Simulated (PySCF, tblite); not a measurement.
# C3H4F4: bond homolysis, part 2 of 3

tblite 0.8.0 and PySCF 2.14.0. Atoms count from 0. The steps go on from the part before.

## (13) Single point (C3H3F4 radical, F[CH]CC(F)(F)F): M06-2X/def2-TZVP

Geometry: PBE0-D3(BJ)/def2-SVP.

Job settings and geometry (Å):

```
{"job": {"kind": "sp", "xc": "M06-2X", "basis": "def2-TZVP", "grid": 3}, "charge": 0, "multiplicity": 2}
F      1.500555    -0.941419    -1.059123
C      0.792059    -1.086197     0.055740
C     -0.562759    -0.493690     0.050274
C     -0.587396     1.018611     0.184478
F      0.014955     1.413984     1.311121
F     -1.842419     1.473198     0.215684
F      0.033950     1.611902    -0.833730
H      1.396994    -1.190081     0.961244
H     -1.087790    -0.744440    -0.885261
H     -1.149027    -0.899749     0.887982
```

The program printed:

```text
coarse grid: 44160 points
cycle   1  E = -515.3145497242  dE =  1.230e+00  |g| = 6.806e-01  |ddm| = 1.833e+00
cycle   2  E = -515.2798273168  dE =  3.472e-02  |g| = 8.292e-01  |ddm| = 7.511e-01
cycle   3  E = -515.4805213349  dE = -2.007e-01  |g| = 4.859e-02  |ddm| = 3.484e-01
cycle   4  E = -515.4814577261  dE = -9.364e-04  |g| = 2.409e-02  |ddm| = 4.493e-02
cycle   5  E = -515.4817440386  dE = -2.863e-04  |g| = 8.338e-03  |ddm| = 2.409e-02
cycle   6  E = -515.4817824108  dE = -3.837e-05  |g| = 3.453e-03  |ddm| = 8.441e-03
cycle   7  E = -515.4817909914  dE = -8.581e-06  |g| = 1.328e-03  |ddm| = 3.858e-03
final grid: 128832 points
cycle   8  E = -515.4824572675  dE = -1.387e-05  |g| = 1.674e-03  |ddm| = 1.020e-02
cycle   9  E = -515.4824579888  dE = -7.212e-07  |g| = 1.297e-03  |ddm| = 1.849e-03
cycle  10  E = -515.4824584398  dE = -4.511e-07  |g| = 2.765e-04  |ddm| = 6.786e-04
cycle  11  E = -515.4824584942  dE = -5.433e-08  |g| = 1.496e-04  |ddm| = 3.160e-04
cycle  12  E = -515.4824585095  dE = -1.534e-08  |g| = 3.641e-05  |ddm| = 1.633e-04
cycle  13  E = -515.4824585117  dE = -2.193e-09  |g| = 1.008e-05  |ddm| = 8.091e-05
converged SCF energy = -515.4824585117
```

It took 47 s on 1 thread of Arm Neoverse V1, shared host; peak memory 0.92 GiB.

## (14) Geometry optimisation with GFN2-xTB

This step treats C₃H₄F₃ radical, labelled `[CH2]CC(F)(F)F` (the label fixes atoms and charge, not where charge and spin sit).

Job settings and geometry (Å):

```
{"job": {"kind": "relax", "xc": "GFN2-xTB", "basis": "xTB"}, "charge": 0, "multiplicity": 2}
C      1.064100    -0.740700    -0.180900
C     -0.440900    -0.408400    -0.099700
C     -0.685500     1.025900     0.218100
F     -0.135200     1.433200     1.344100
F     -2.014000     1.266400     0.327800
F     -0.232600     1.828000    -0.757400
H      1.518100    -0.143200    -0.994300
H      1.572000    -0.484700     0.775100
H     -0.925800    -0.680800    -1.020800
H     -0.899600    -1.015400     0.730500
```

The program printed:

```text
step      E/eV     max force
  0    -614.14615    2.955
  1    -614.35538    1.787
  2    -614.43397    0.748
  3    -614.46485    0.640
  4    -614.49597    0.439
  5    -614.50591    0.247
  6    -614.51155    0.219
  7    -614.51873    0.251
  8    -614.52495    0.232
  9    -614.53032    0.211
 10    -614.53485    0.186
 11    -614.53892    0.206
 12    -614.54224    0.222
 13    -614.54494    0.234
 14    -614.54769    0.219
 15    -614.55122    0.198
 16    -614.55514    0.222
 17    -614.55815    0.163
 18    -614.55971    0.077
 19    -614.56026    0.047
 20    -614.56050    0.035
 21    -614.56063    0.028
 22    -614.56068    0.018
 23    -614.56070    0.010
```

Step by step:

| step | energy from step 0 (eV) | largest force (eV/Å) |
| --- | --- | --- |
| 0 | 0.0000 | 2.9550 |
| 1 | -0.2092 | 1.7869 |
| 2 | -0.2878 | 0.7478 |
| 3 | -0.3187 | 0.6396 |
| 4 | -0.3498 | 0.4385 |
| 5 | -0.3598 | 0.2470 |
| 6 | -0.3654 | 0.2192 |
| 7 | -0.3726 | 0.2513 |
| 8 | -0.3788 | 0.2316 |
| 9 | -0.3842 | 0.2105 |
| 10 | -0.3887 | 0.1856 |
| 11 | -0.3928 | 0.2058 |
| 12 | -0.3961 | 0.2220 |
| 13 | -0.3988 | 0.2335 |
| 14 | -0.4015 | 0.2193 |
| 15 | -0.4051 | 0.1983 |
| 16 | -0.4090 | 0.2217 |
| 17 | -0.4120 | 0.1628 |
| 18 | -0.4136 | 0.0768 |
| 19 | -0.4141 | 0.0467 |
| 20 | -0.4144 | 0.0347 |
| 21 | -0.4145 | 0.0278 |
| 22 | -0.4145 | 0.0181 |
| 23 | -0.4145 | 0.0098 |

Close pairs (by a distance rule), those that changed most:

| bond | before (Å) | after (Å) | change (Å) |
| --- | --- | --- | --- |
| C0–C1 | 1.543 | 1.473 | -0.070 |
| C1–C2 | 1.489 | 1.536 | +0.047 |
| C0–H7 | 1.112 | 1.072 | -0.041 |
| C0–H6 | 1.107 | 1.072 | -0.035 |
| C1–H9 | 1.126 | 1.093 | -0.033 |
| C2–F3 | 1.318 | 1.338 | +0.020 |
| C1–H8 | 1.076 | 1.093 | +0.017 |
| C2–F4 | 1.355 | 1.343 | -0.012 |

The end geometry stands in the next job.

## (15) Infrared spectrum with GFN2-xTB

Job settings and geometry (Å):

```
{"job": {"kind": "ir", "xc": "GFN2-xTB", "basis": "xTB"}, "charge": 0, "multiplicity": 2}
C      1.075040    -0.565922    -0.149234
C     -0.384683    -0.384310    -0.072761
C     -0.754819     1.077288     0.220241
F     -0.235866     1.514135     1.373697
F     -2.084322     1.243224     0.311305
F     -0.330530     1.910951    -0.736784
H      1.593262    -0.378342    -1.068277
H      1.641932    -0.730215     0.745193
H     -0.875276    -0.633139    -1.017512
H     -0.824062    -0.973357     0.736611
```

The program printed:

```text
mode    cm-1     km/mol
  1      72.7      0.06
  2      85.8      0.67
  3     195.2      0.93
  4     320.6      0.29
  5     373.1     10.86
  6     473.4     10.40
  7     494.0     25.38
  8     518.8      9.02
  9     601.4     72.07
 10     790.9      8.51
 11     800.1      0.31
 12     982.1    117.34
 13    1051.5    297.23
 14    1123.8     70.42
 15    1127.2    178.25
 16    1146.1    168.29
 17    1214.7     43.31
 18    1255.2     35.31
 19    1382.2      0.15
 20    1434.4      5.52
 21    2969.3      4.83
 22    2975.7      7.14
 23    3148.2      5.36
 24    3196.2     10.58
ZPE 165.879  H(298)-E 186.380  G(298)-E 84.133 kJ/mol  S 342.94 J/(mol K)
```

The strongest bands and the atoms that carry them (share of the mass-weighted mode):

| cm⁻¹ | km/mol | atoms |
| --- | --- | --- |
| 601 | 72.1 | F4 26 %, C0 16 %, C1 15 %, C2 10 % |
| 982 | 117.3 | C2 22 %, H9 15 %, H8 15 %, F5 11 % |
| 1052 | 297.2 | C2 70 %, F4 20 % |
| 1124 | 70.4 | C1 32 %, C0 28 %, C2 19 % |
| 1127 | 178.2 | C2 35 %, C1 18 % |
| 1146 | 168.3 | C2 53 %, C1 14 %, C0 11 % |
| 1215 | 43.3 | H8 35 %, H9 34 %, C2 15 % |
| 1255 | 35.3 | H9 35 %, H8 34 %, C1 22 % |

## (16) Optimising the geometry at PBE0-D3(BJ)/def2-SVP

This step treats C3H4F3 radical, labelled `[CH2]CC(F)(F)F` (the label fixes atoms and charge, not where charge and spin sit).

The job, as its differences from that of step 15:

```diff
@@ -1,2 +1,2 @@
-{"job": {"kind": "ir", "xc": "GFN2-xTB", "basis": "xTB"}, "charge": 0, "multiplicity": 2}
+{"job": {"xc": "PBE0", "basis": "def2-SVP", "d3": "d3bj", "grid": 1, "kind": "geom"}, "charge": 0, "multiplicity": 2}
 C      1.075040    -0.565922    -0.149234
```

The program printed:

```text
step   0  E = -415.47748146  max force = 0.018933
step   1  E = -415.47845270  max force = 0.005213
step   2  E = -415.47877101  max force = 0.003157
step   3  E = -415.47884686  max force = 0.001336
step   4  E = -415.47885745  max force = 0.000438
step   5  E = -415.47886584  max force = 0.000323
optimisation converged
```

Run time: 31 s. Hardware: 1 thread of Arm Neoverse V1, shared host.

The steps of the relaxation:

| step | energy from step 0 (eV) | largest force component (eV/Å) |
| --- | --- | --- |
| 0 | 0.0000 | 0.9736 |
| 1 | -0.0264 | 0.2681 |
| 2 | -0.0351 | 0.1623 |
| 3 | -0.0372 | 0.0687 |
| 4 | -0.0374 | 0.0225 |
| 5 | -0.0377 | 0.0166 |

Close pairs (by a distance rule), those that changed most:

| bond | before (Å) | after (Å) | change (Å) |
| --- | --- | --- | --- |
| C0–H7 | 1.072 | 1.092 | +0.021 |
| C0–H6 | 1.072 | 1.091 | +0.020 |
| C1–C2 | 1.536 | 1.517 | -0.019 |
| C0–C1 | 1.473 | 1.484 | +0.011 |
| C1–H9 | 1.093 | 1.104 | +0.010 |
| C1–H8 | 1.093 | 1.100 | +0.007 |
| C2–F4 | 1.343 | 1.337 | -0.006 |
| C2–F5 | 1.338 | 1.336 | -0.002 |

The end geometry stands in the next job.

| at the end point | value |
| --- | --- |
| point group (found at 0.08 Å tolerance) | C1 |
| rotational constants (GHz, main isotopes) | 5.299, 2.873, 2.859 |
| dipole moment (D) | 1.97 |
| ⟨S²⟩ | 0.755 |

## (17) Single point (C3H4F3 radical, [CH2]CC(F)(F)F): M06-2X/def2-TZVP

Geometry: PBE0-D3(BJ)/def2-SVP.

Job settings and geometry (Å):

```
{"job": {"kind": "sp", "xc": "M06-2X", "basis": "def2-TZVP", "grid": 3}, "charge": 0, "multiplicity": 2}
C      1.107338    -0.434794    -0.379152
C     -0.363531    -0.299666    -0.232934
C     -0.792070     0.966105     0.485113
F     -0.280601     1.028555     1.718036
F     -2.122267     1.023517     0.602626
F     -0.398750     2.062457    -0.168841
H      1.602497    -0.183766    -1.318588
H      1.727288    -0.658412     0.491869
H     -0.869551    -0.291294    -1.209819
H     -0.789657    -1.132470     0.352540
```

The program printed:

```text
coarse grid: 41328 points
cycle   1  E = -416.0884114051  dE =  9.481e-01  |g| = 6.233e-01  |ddm| = 1.736e+00
cycle   2  E = -416.0620595416  dE =  2.635e-02  |g| = 7.546e-01  |ddm| = 6.583e-01
cycle   3  E = -416.2291172587  dE = -1.671e-01  |g| = 3.658e-02  |ddm| = 3.057e-01
cycle   4  E = -416.2297937505  dE = -6.765e-04  |g| = 2.030e-02  |ddm| = 4.199e-02
cycle   5  E = -416.2299990259  dE = -2.053e-04  |g| = 5.098e-03  |ddm| = 1.762e-02
cycle   6  E = -416.2300224405  dE = -2.341e-05  |g| = 1.788e-03  |ddm| = 7.315e-03
cycle   7  E = -416.2300255838  dE = -3.143e-06  |g| = 6.033e-04  |ddm| = 2.742e-03
final grid: 124376 points
cycle   8  E = -416.2306935729  dE = -1.098e-05  |g| = 1.498e-03  |ddm| = 9.100e-03
cycle   9  E = -416.2306941265  dE = -5.536e-07  |g| = 1.115e-03  |ddm| = 2.045e-03
cycle  10  E = -416.2306945194  dE = -3.929e-07  |g| = 1.935e-04  |ddm| = 7.726e-04
cycle  11  E = -416.2306945423  dE = -2.295e-08  |g| = 1.236e-04  |ddm| = 2.376e-04
cycle  12  E = -416.2306945498  dE = -7.476e-09  |g| = 2.615e-05  |ddm| = 1.049e-04
converged SCF energy = -416.2306945498
```

It took 35 s on 1 thread of Arm Neoverse V1, shared host; peak memory 0.87 GiB.

## (18) Optimising the geometry with GFN2-xTB

This step treats C3H3F4 radical, labelled `FC[CH]C(F)(F)F` (the label fixes atoms and charge, not where charge and spin sit).

Job settings and geometry (Å):

```
{"job": {"kind": "relax", "xc": "GFN2-xTB", "basis": "xTB"}, "charge": 0, "multiplicity": 2}
F      1.220300    -2.074000    -0.445200
C      1.037200    -0.725900    -0.198700
C     -0.412700    -0.424700    -0.073500
C     -0.705400     1.048100     0.194400
F     -0.135900     1.414700     1.376000
F     -2.021800     1.268500     0.307700
F     -0.221200     1.835600    -0.759600
H      1.529100    -0.140000    -0.978300
H      1.569500    -0.500600     0.768800
H     -0.899600    -1.015400     0.730500
```

The program printed:

```text
step      E/eV     max force
  0    -729.17940    2.154
  1    -729.27377    1.266
  2    -729.32630    0.648
  3    -729.34421    0.555
  4    -729.37188    0.475
  5    -729.39680    0.536
  6    -729.42347    0.543
  7    -729.44411    0.500
  8    -729.46293    0.373
  9    -729.47716    0.342
 10    -729.48823    0.282
 11    -729.49500    0.225
 12    -729.49942    0.177
 13    -729.50249    0.194
 14    -729.50406    0.143
 15    -729.50505    0.092
 16    -729.50564    0.075
 17    -729.50630    0.061
 18    -729.50661    0.049
 19    -729.50680    0.043
 20    -729.50695    0.045
 21    -729.50725    0.054
 22    -729.50767    0.074
 23    -729.50812    0.073
 24    -729.50846    0.047
 25    -729.50874    0.050
 26    -729.50904    0.057
 27    -729.50933    0.048
 28    -729.50951    0.034
 29    -729.50962    0.029
 30    -729.50970    0.035
 31    -729.50980    0.039
 32    -729.50992    0.032
 33    -729.51003    0.031
 34    -729.51015    0.039
 35    -729.51032    0.050
 36    -729.51057    0.058
 37    -729.51091    0.060
 38    -729.51135    0.074
 39    -729.51193    0.082
 40    -729.51258    0.078
 41    -729.51308    0.055
 42    -729.51336    0.039
 43    -729.51353    0.032
 44    -729.51363    0.025
 45    -729.51369    0.021
 46    -729.51373    0.019
 47    -729.51375    0.010
 48    -729.51376    0.009
```

Step by step: (not every step is listed)

| step | energy from step 0 (eV) | largest force (eV/Å) |
| --- | --- | --- |
| 0 | 0.0000 | 2.1537 |
| 1 | -0.0944 | 1.2660 |
| 2 | -0.1469 | 0.6484 |
| 3 | -0.1648 | 0.5553 |
| 4 | -0.1925 | 0.4750 |
| 5 | -0.2174 | 0.5363 |
| 6 | -0.2441 | 0.5426 |
| 7 | -0.2647 | 0.5002 |
| 8 | -0.2835 | 0.3731 |
| 11 | -0.3156 | 0.2251 |
| 14 | -0.3247 | 0.1430 |
| 17 | -0.3269 | 0.0609 |
| 20 | -0.3275 | 0.0454 |
| 23 | -0.3287 | 0.0729 |
| 26 | -0.3296 | 0.0568 |
| 29 | -0.3302 | 0.0293 |
| 32 | -0.3305 | 0.0324 |
| 35 | -0.3309 | 0.0500 |
| 38 | -0.3320 | 0.0736 |
| 41 | -0.3337 | 0.0555 |
| 43 | -0.3341 | 0.0320 |
| 44 | -0.3342 | 0.0253 |
| 45 | -0.3343 | 0.0213 |
| 46 | -0.3343 | 0.0186 |
| 47 | -0.3343 | 0.0104 |
| 48 | -0.3344 | 0.0093 |

Close pairs (by a distance rule), those that changed most:

| bond | before (Å) | after (Å) | change (Å) |
| --- | --- | --- | --- |
| C2–C3 | 1.525 | 1.473 | -0.052 |
| C2–H9 | 1.110 | 1.073 | -0.037 |
| C3–F6 | 1.328 | 1.353 | +0.025 |
| C1–H8 | 1.127 | 1.105 | -0.022 |
| F0–C1 | 1.383 | 1.361 | -0.021 |
| C1–C2 | 1.486 | 1.468 | -0.018 |
| C1–H7 | 1.092 | 1.105 | +0.012 |
| C3–F5 | 1.340 | 1.334 | -0.006 |

The next job starts from the end point, and lists it.

## (19) Harmonic vibrations with GFN2-xTB

Job settings and geometry (Å):

```
{"job": {"kind": "ir", "xc": "GFN2-xTB", "basis": "xTB"}, "charge": 0, "multiplicity": 2}
F      1.220161    -2.086339    -0.242189
C      1.067156    -0.737346    -0.141054
C     -0.329932    -0.373890     0.125195
C     -0.689205     1.044659     0.296075
F     -0.138267     1.595576     1.408208
F     -2.005783     1.236504     0.390959
F     -0.249575     1.821299    -0.721336
H      1.432992    -0.296529    -1.085652
H      1.742438    -0.393135     0.662840
H     -1.090440    -1.124374     0.229092
```

The program printed:

```text
mode    cm-1     km/mol
  1      33.0      1.22
  2      64.0     15.68
  3     145.8      9.24
  4     293.2     20.93
  5     341.4      3.03
  6     371.4      9.75
  7     388.0      3.56
  8     500.5      6.42
  9     509.6     21.78
 10     606.6     43.60
 11     842.2     50.97
 12     877.4      0.82
 13     952.9    341.32
 14    1030.8    161.18
 15    1068.1    193.21
 16    1118.1     50.63
 17    1147.6      6.54
 18    1149.5     59.70
 19    1261.6     58.84
 20    1333.4     57.62
 21    1378.7     45.10
 22    2796.8      0.46
 23    2837.9      8.71
 24    3160.8      4.03
ZPE 144.804  H(298)-E 167.086  G(298)-E 58.800 kJ/mol  S 363.19 J/(mol K)
```

Which atoms move in the most intense modes:

| cm⁻¹ | km/mol | atoms |
| --- | --- | --- |
| 842 | 51.0 | C2 28 %, F6 25 %, F4 24 %, H9 10 % |
| 953 | 341.3 | C3 72 %, F4 13 %, F6 12 % |
| 1031 | 161.2 | C3 28 %, F0 20 %, C1 20 %, F5 15 % |
| 1068 | 193.2 | C1 30 %, C3 30 %, C2 16 %, F0 13 % |
| 1118 | 50.6 | H9 56 %, C1 19 %, C3 17 % |
| 1150 | 59.7 | C3 37 %, H8 16 %, C1 14 %, C2 13 % |
| 1262 | 58.8 | H7 31 %, H8 30 %, C2 16 %, C3 14 % |
| 1333 | 57.6 | C2 34 %, C1 22 %, H7 12 %, H8 11 % |

## (20) Optimising the geometry at PBE0-D3(BJ)/def2-SVP

This step treats C3H3F4 radical, labelled `FC[CH]C(F)(F)F` (the label fixes atoms and charge, not where charge and spin sit).

The job, as its differences from that of step 19:

```diff
@@ -1,2 +1,2 @@
-{"job": {"kind": "ir", "xc": "GFN2-xTB", "basis": "xTB"}, "charge": 0, "multiplicity": 2}
+{"job": {"xc": "PBE0", "basis": "def2-SVP", "d3": "d3bj", "grid": 1, "kind": "geom"}, "charge": 0, "multiplicity": 2}
 F      1.220161    -2.086339    -0.242189
```

The program printed:

```text
step   0  E = -514.53852680  max force = 0.023611
step   1  E = -514.53959142  max force = 0.012455
step   2  E = -514.53977694  max force = 0.002838
step   3  E = -514.53984227  max force = 0.001064
step   4  E = -514.53984542  max force = 0.001045
step   5  E = -514.53985291  max force = 0.000505
step   6  E = -514.53986122  max force = 0.001185
step   7  E = -514.53986778  max force = 0.001702
step   8  E = -514.53987248  max force = 0.001162
step   9  E = -514.53987433  max force = 0.000695
step  10  E = -514.53987486  max force = 0.000121
optimisation converged
```

Wall time 69 s (1 thread of Arm Neoverse V1, shared host).

Along the way:

| step | energy from step 0 (eV) | largest force component (eV/Å) |
| --- | --- | --- |
| 0 | 0.0000 | 1.2141 |
| 1 | -0.0290 | 0.6405 |
| 2 | -0.0340 | 0.1459 |
| 3 | -0.0358 | 0.0547 |
| 4 | -0.0359 | 0.0537 |
| 5 | -0.0361 | 0.0260 |
| 6 | -0.0363 | 0.0609 |
| 7 | -0.0365 | 0.0875 |
| 8 | -0.0366 | 0.0598 |
| 9 | -0.0367 | 0.0357 |
| 10 | -0.0367 | 0.0062 |

Distances of close pairs at the start and the end, largest changes first:

| bond | before (Å) | after (Å) | change (Å) |
| --- | --- | --- | --- |
| C2–H9 | 1.073 | 1.091 | +0.017 |
| C3–F4 | 1.358 | 1.345 | -0.013 |
| C1–C2 | 1.468 | 1.479 | +0.011 |
| C3–F6 | 1.353 | 1.344 | -0.010 |
| C2–C3 | 1.473 | 1.481 | +0.008 |
| C1–H8 | 1.105 | 1.109 | +0.004 |
| C1–H7 | 1.105 | 1.109 | +0.004 |
| C3–F5 | 1.334 | 1.330 | -0.003 |

The next job starts from the end point, and lists it.

| at the end point | value |
| --- | --- |
| rotational constants (GHz, main isotopes) | 5.177, 1.419, 1.393 |
| dipole moment (D) | 0.61 |
| ⟨S²⟩ | 0.755 |

## (21) Single point (C₃H₃F₄ radical, FC[CH]C(F)(F)F): M06-2X/def2-TZVP

Geometry: PBE0-D3(BJ)/def2-SVP.

Job settings and geometry (Å):

```
{"job": {"kind": "sp", "xc": "M06-2X", "basis": "def2-TZVP", "grid": 3}, "charge": 0, "multiplicity": 2}
F      1.233386    -2.058214    -0.377845
C      1.087084    -0.713621    -0.202901
C     -0.306475    -0.379195     0.161771
C     -0.704226     1.034748     0.353669
F      0.021195     1.624595     1.320275
F     -1.988095     1.149428     0.682916
F     -0.500745     1.757874    -0.760612
H      1.379444    -0.188943    -1.135014
H      1.787678    -0.370813     0.585638
H     -1.050895    -1.164929     0.297811
```

The program printed:

```text
coarse grid: 44160 points
cycle   1  E = -515.3019509575  dE =  1.189e+00  |g| = 6.909e-01  |ddm| = 1.796e+00
cycle   2  E = -515.2624178762  dE =  3.953e-02  |g| = 8.487e-01  |ddm| = 7.614e-01
cycle   3  E = -515.4731253738  dE = -2.107e-01  |g| = 4.487e-02  |ddm| = 3.873e-01
cycle   4  E = -515.4740294526  dE = -9.041e-04  |g| = 2.179e-02  |ddm| = 4.313e-02
cycle   5  E = -515.4742804850  dE = -2.510e-04  |g| = 6.526e-03  |ddm| = 2.056e-02
cycle   6  E = -515.4743123615  dE = -3.188e-05  |g| = 3.115e-03  |ddm| = 8.106e-03
cycle   7  E = -515.4743182507  dE = -5.889e-06  |g| = 1.133e-03  |ddm| = 3.400e-03
final grid: 128832 points
cycle   8  E = -515.4752248719  dE = -1.063e-05  |g| = 2.022e-03  |ddm| = 1.024e-02
cycle   9  E = -515.4752252970  dE = -4.251e-07  |g| = 1.823e-03  |ddm| = 2.149e-03
cycle  10  E = -515.4752262164  dE = -9.193e-07  |g| = 2.376e-04  |ddm| = 9.260e-04
cycle  11  E = -515.4752262432  dE = -2.683e-08  |g| = 1.127e-04  |ddm| = 2.307e-04
cycle  12  E = -515.4752262514  dE = -8.232e-09  |g| = 2.588e-05  |ddm| = 1.243e-04
converged SCF energy = -515.4752262514
```

It took 44 s on 1 thread of Arm Neoverse V1, shared host; peak memory 0.92 GiB.

## (22) Optimising the geometry with GFN2-xTB

This step treats C₂H₂F₃ radical, labelled `[CH2]C(F)(F)F` (the label fixes atoms and charge, not where charge and spin sit).

Job settings and geometry (Å):

```
{"job": {"kind": "relax", "xc": "GFN2-xTB", "basis": "xTB"}, "charge": 0, "multiplicity": 2}
C     -0.413900    -0.423200    -0.082000
C     -0.713700     1.042200     0.191900
F     -0.115200     1.410900     1.367900
F     -2.013300     1.284900     0.295900
F     -0.224900     1.825900    -0.737200
H     -0.945800    -0.675700    -1.028400
H     -0.889800    -1.006900     0.714100
```

The program printed:

```text
step      E/eV     max force
  0    -527.79119    3.215
  1    -527.99704    1.866
  2    -528.09827    0.749
  3    -528.14059    0.674
  4    -528.17090    0.581
  5    -528.18767    0.582
  6    -528.20759    0.574
  7    -528.22698    0.422
  8    -528.24579    0.357
  9    -528.25883    0.301
 10    -528.26770    0.282
 11    -528.27361    0.204
 12    -528.27627    0.088
 13    -528.27680    0.057
 14    -528.27697    0.046
 15    -528.27719    0.043
 16    -528.27735    0.033
 17    -528.27741    0.015
 18    -528.27743    0.008
```

Along the way:

| step | energy from step 0 (eV) | largest force (eV/Å) |
| --- | --- | --- |
| 0 | 0.0000 | 3.2152 |
| 1 | -0.2058 | 1.8662 |
| 2 | -0.3071 | 0.7488 |
| 3 | -0.3494 | 0.6740 |
| 4 | -0.3797 | 0.5808 |
| 5 | -0.3965 | 0.5817 |
| 6 | -0.4164 | 0.5744 |
| 7 | -0.4358 | 0.4218 |
| 8 | -0.4546 | 0.3568 |
| 9 | -0.4676 | 0.3009 |
| 10 | -0.4765 | 0.2822 |
| 11 | -0.4824 | 0.2043 |
| 12 | -0.4851 | 0.0877 |
| 13 | -0.4856 | 0.0573 |
| 14 | -0.4858 | 0.0460 |
| 15 | -0.4860 | 0.0428 |
| 16 | -0.4862 | 0.0332 |
| 17 | -0.4862 | 0.0153 |
| 18 | -0.4862 | 0.0081 |

Close pairs (by a distance rule), those that changed most:

| bond | before (Å) | after (Å) | change (Å) |
| --- | --- | --- | --- |
| C0–C1 | 1.521 | 1.470 | -0.051 |
| C0–H5 | 1.115 | 1.071 | -0.044 |
| C1–F3 | 1.326 | 1.360 | +0.034 |
| C1–F4 | 1.310 | 1.342 | +0.032 |
| C1–F2 | 1.370 | 1.342 | -0.028 |
| C0–H6 | 1.096 | 1.071 | -0.025 |

The end geometry stands in the next job.

## (23) Infrared spectrum with GFN2-xTB

Job settings and geometry (Å):

```
{"job": {"kind": "ir", "xc": "GFN2-xTB", "basis": "xTB"}, "charge": 0, "multiplicity": 2}
C     -0.714996    -0.402230    -0.074901
C     -0.762625     1.038705     0.210742
F     -0.135566     1.364826     1.351809
F     -2.034673     1.500077     0.350083
F     -0.216761     1.781800    -0.764473
H     -0.754953    -0.730837    -1.093559
H     -0.696928    -1.094195     0.742563
```

The program printed:

```text
mode    cm-1     km/mol
  1      48.9      0.76
  2     309.9      9.03
  3     341.4      1.30
  4     451.8      0.41
  5     470.5      8.51
  6     550.6     48.60
  7     568.6     41.92
  8     832.4     34.71
  9     873.2     39.84
 10     949.5    325.52
 11    1102.5    271.32
 12    1191.6    151.00
 13    1320.9     45.02
 14    3150.9      2.20
 15    3216.0      1.00
ZPE 91.985  H(298)-E 109.040  G(298)-E 15.448 kJ/mol  S 313.91 J/(mol K)
```

The strongest bands and the atoms that carry them (share of the mass-weighted mode):

| cm⁻¹ | km/mol | atoms |
| --- | --- | --- |
| 551 | 48.6 | F3 23 %, C0 22 %, F4 19 %, F2 19 % |
| 569 | 41.9 | C0 38 %, H6 16 %, H5 16 %, F3 14 % |
| 832 | 34.7 | C0 27 %, F3 26 %, F2 19 %, F4 19 % |
| 873 | 39.8 | H6 26 %, H5 26 %, C0 18 %, F4 12 % |
| 950 | 325.5 | C1 70 %, F3 13 % |
| 1102 | 271.3 | C1 65 % |
| 1192 | 151.0 | C1 68 %, C0 10 % |
| 1321 | 45.0 | H5 38 %, H6 38 %, C0 20 % |

[end of part 2 of 3]
